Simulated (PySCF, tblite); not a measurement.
# C₅H₄BrCl₂F: geometry, infrared bands and NMR shifts

Aim: predict the infrared bands and NMR shifts of C₅H₄BrCl₂F (`F[C@@H]1/C(=C/C(Cl)Cl)[C@H]1Br`).

Computed with tblite 0.8.0 and PySCF 2.14.0, with density-fitted response routines of our own, on a single molecule in the gas phase. Atoms are numbered from 0 throughout.

## (1) The starting structure

13 atoms, charge 0, multiplicity 1; geometry from: force field or distance geometry start.

Bonds of the start (Å): F0–C1 1.37, C1–C2 1.50, C2–C3 1.31, C3–C4 1.48, C4–Cl5 1.77, C4–Cl6 1.77, C2–C7 1.48, C7–Br8 1.92, C7–C1 1.51, C1–H9 1.08, C3–H10 1.10, C4–H11 1.11, C7–H12 1.12.

## (2) Relaxing the molecule with GFN2-xTB

The job: settings as JSON, then the geometry in Å.

```
{"job": {"kind": "relax", "xc": "GFN2-xTB", "basis": "xTB"}, "charge": 0, "multiplicity": 1}
F     -2.218600    -1.405800     1.084000
C     -1.833300    -0.644600     0.011300
C     -0.381300    -0.254100    -0.006100
C      0.869100    -0.625800    -0.154100
C      2.029200     0.294700    -0.072000
Cl     2.389400     0.572500     1.633400
Cl     3.376400    -0.526300    -0.885000
C     -1.404500     0.793600     0.214000
Br    -1.858300     2.005500    -1.204300
H     -2.244100    -0.924500    -0.947700
H      1.055300    -1.701400    -0.318300
H      1.777300     1.224900    -0.622600
H     -1.561000     1.191700     1.249600
```

The run is started by

```sh
> OMP_NUM_THREADS=1 python probes_run.py task.json out
```

The driver reads the jobs from task.json and runs them one after another.

**Question.** This job is followed by: GFN2-xTB harmonic vibrations, gas phase; GIAO PBE0/pcSseg-1 NMR shielding, non-relativistic, gas phase. Predict these results of the whole session: strongest single infrared mode (GFN2-xTB); zero-point energy (GFN2-xTB); 13C shifts against TMS (PBE0/pcSseg-1); 1H shifts against TMS (PBE0/pcSseg-1); 19F shifts against CFCl3 (PBE0/pcSseg-1); 35Cl shifts against HCl (PBE0/pcSseg-1); 79Br shifts against HBr (PBE0/pcSseg-1); surface potential, least and greatest.

The runs gave:

```
                                 quantity                               value
strongest single infrared mode (GFN2-xTB)                1135 cm⁻¹, 60 km/mol
             zero-point energy (GFN2-xTB)                       47.0 kcal/mol
   13C shifts against TMS (PBE0/pcSseg-1)  140.6, 132.3, 83.8, 77.1, 32.5 ppm
    1H shifts against TMS (PBE0/pcSseg-1)          6.94, 6.53, 5.03, 3.74 ppm
 19F shifts against CFCl3 (PBE0/pcSseg-1)                          -216.4 ppm
  35Cl shifts against HCl (PBE0/pcSseg-1)                        305, 298 ppm
  79Br shifts against HBr (PBE0/pcSseg-1)                             495 ppm
    surface potential, least and greatest                  -0.60 V and 1.43 V
```

What this shows: Relaxing lowered the energy by 0.251 eV in 80 steps; the close pair that moved most is C7–H12, from 1.120 to 1.082 Å. All 33 modes are real, so the xTB geometry is a minimum. The strongest single mode, at 1135 cm⁻¹, moves mainly H12. Unscaled tight-binding wavenumbers are off by several per cent, some by more. Its intensities can rank the bands wrongly. C4, C7 stand next to heavy halogen, whose spin-orbit shielding this run leaves out, so the computed shift lies too far downfield, most of all for carbon beside Br or I. The most deshielded hydrogen is H10 (hydrogen on an alkene CH), at 6.94 ppm: olefinic region. At PBE0/pcSseg-1: The largest span, 1415 ppm, is at Br8, where the paramagnetic term is -994 ppm. At PBE0/pcSseg-1, counted by nearest atom on the grid, the HOMO lies on Br8 70 %; C7 8 %, the LUMO on C2, C3 about 21 % each; Br8 17 %. Spin-orbit coupling is left out, which matters for shieldings and couplings at and beside the heavy atoms.

Wall times with 13 atoms in the input: PBE0/pcSseg-1 NMR shielding in PySCF, 52 s, on one thread of Arm Neoverse V1. The hosts were shared with other jobs, which can slow a run.
